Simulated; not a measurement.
# UB2PLYP/STO-3G run of BHBr (SMILES [BH]Br)

Aim: the electronic atomisation energy of BHBr at UB2PLYP/STO-3G, from 4 runs. 

The calculation is run with an electronic-structure code.

**1. The molecule**

The species is BHBr (3 atoms), meant as a doublet with charge 0. As SMILES, `[BH]Br`. Geometry: relaxed at PBE0-D4/def2-TZVP.

Bond lengths: B1–Br2 1.868 Å, B1–H3 1.193 Å. Angles: Br2–B1–H3 123.6°.

**2. The energy at UB2PLYP/STO-3G**

The input, job.yaml:

```yaml
crystal:
  periodic: [false, false, false]
  atoms:
    - {symbol: B, position_ang: [-0.094500, -0.523000, -0.115700]}
    - {symbol: Br, position_ang: [1.181000, 0.563200, 0.709800]}
    - {symbol: H, position_ang: [-1.097400, -0.105000, -0.607300]}
basis:
  gaussian:
    orbitals: STO-3G
magnetization:
  spin_polarized: true
  initial_magnetization: 1
hamiltonian:
  xc: {name: B2PLYP}
correlation:
  frozen_orbitals: {B: 1, Br: 9, H: 0}
accuracy: high
```

On the command line:

```bash
$ dft run job.yaml --threads 1 --pin off --max-ram 2610MiB --events-out events.jsonl --progress --plain --runs-dir runs
```

Output:

```text
Warning: RAYON_NUM_THREADS=1 ignored (pool sized by the plan → 1); use --threads N
Functional definition: B2PLYP
  name "B2PLYP"
  parameter a = 0.53
  parameter c = 0.27
  exchange = (1 - a)*b88_x + a*exact_x
  correlation = (1 - c)*lyp_c + c*(mp2_os + mp2_ss)
321 factors; integrals over basis functions are off by at most 9.4e-9 eV
mean field evaluation 1: about -69951.0670 eV, gradient 7.7e0 eV
mean field evaluation 2: about -69951.0732 eV, gradient 7.6e0 eV
mean field evaluation 4: about -69951.8269 eV, gradient 1.0e0 eV
mean field evaluation 8: about -69951.8487 eV, gradient 8.0e-3 eV
mean field evaluation 16: about -69951.8487 eV, gradient 2.2e-6 eV
mean field -69951.84868581 eV, -2570.6830241373 hartree, gradient 4.6e-8 eV, S^2 0.752425; 0 other end points of the search recorded, 0 dependent functions left out
10 core orbitals not correlated: weight in the atoms' cores, before any rotation towards them, 1.000 or more for the frozen orbitals, at most 0.000 for the correlated occupied ones
reference -69951.84870045 eV, -2570.6830246755 hartree; 11, 10 occupied and 3, 4 virtual orbitals, 321 factors
second order -1.31316278 eV of doubles, -0.00000000 eV of singles
Total energy: -69952.20325440 eV, -2570.6960542929 hartree
```

Wall time 1.9 s (1 thread of Arm Neoverse V1, shared host); peak memory 0.12 GiB.

**3. The B atom**

The input, job.yaml:

```yaml
crystal:
  periodic: [false, false, false]
  atoms:
    - {symbol: B, position_ang: [0.000000, 0.000000, 0.000000]}
basis:
  gaussian:
    orbitals: STO-3G
magnetization:
  spin_polarized: true
  initial_magnetization: 1
hamiltonian:
  xc: {name: B2PLYP}
correlation:
  frozen_orbitals: {B: 1}
accuracy: high
```

Run the same way, it converges to -24.24577 Eh (log not shown).

**4. The Br atom, same level**

The input, in.yaml:

```yaml
basis:
  gaussian:
    orbitals: STO-3G
crystal:
  periodic: [false, false, false]
  atoms:
    - {symbol: Br, position_ang: [0.000000, 0.000000, 0.000000]}
magnetization:
  spin_polarized: true
  initial_magnetization: 1
hamiltonian:
  xc: {name: B2PLYP}
correlation:
  frozen_orbitals: {Br: 9}
accuracy: high
```

Run the same way, it converges to -2545.63028 Eh (log not shown).

**5. The H atom, same level**

The input, molecule.yaml:

```yaml
crystal:
  periodic: [false, false, false]
  atoms:
    - symbol: H
      position_ang: [0.000000, 0.000000, 0.000000]
basis:
  gaussian: {orbitals: STO-3G}
magnetization: {spin_polarized: true, initial_magnetization: 1}
hamiltonian: {xc: {name: B2PLYP}}
correlation: {frozen_orbitals: {H: 0}}
accuracy: high
```

Run the same way, it converges to -0.46478 Eh (log not shown).

**6. Outcome**

At UB2PLYP/STO-3G, 10 core orbitals frozen:

```
                     quantity           value
       molecule: total energy  -2570.69605 Eh
               molecule: ⟨S²⟩           0.752
         B atom: total energy    -24.24577 Eh
                 B atom: ⟨S²⟩           0.750
        Br atom: total energy  -2545.63028 Eh
                Br atom: ⟨S²⟩           0.750
         H atom: total energy     -0.46478 Eh
                 H atom: ⟨S²⟩           0.750
electronic atomisation energy        9.666 eV
```

What this shows: Taking the molecule apart into free atoms costs 9.67 eV (933 kJ/mol), before zero-point energy and without spin-orbit coupling. In a minimal basis such a difference can be off by several eV, whatever the method.
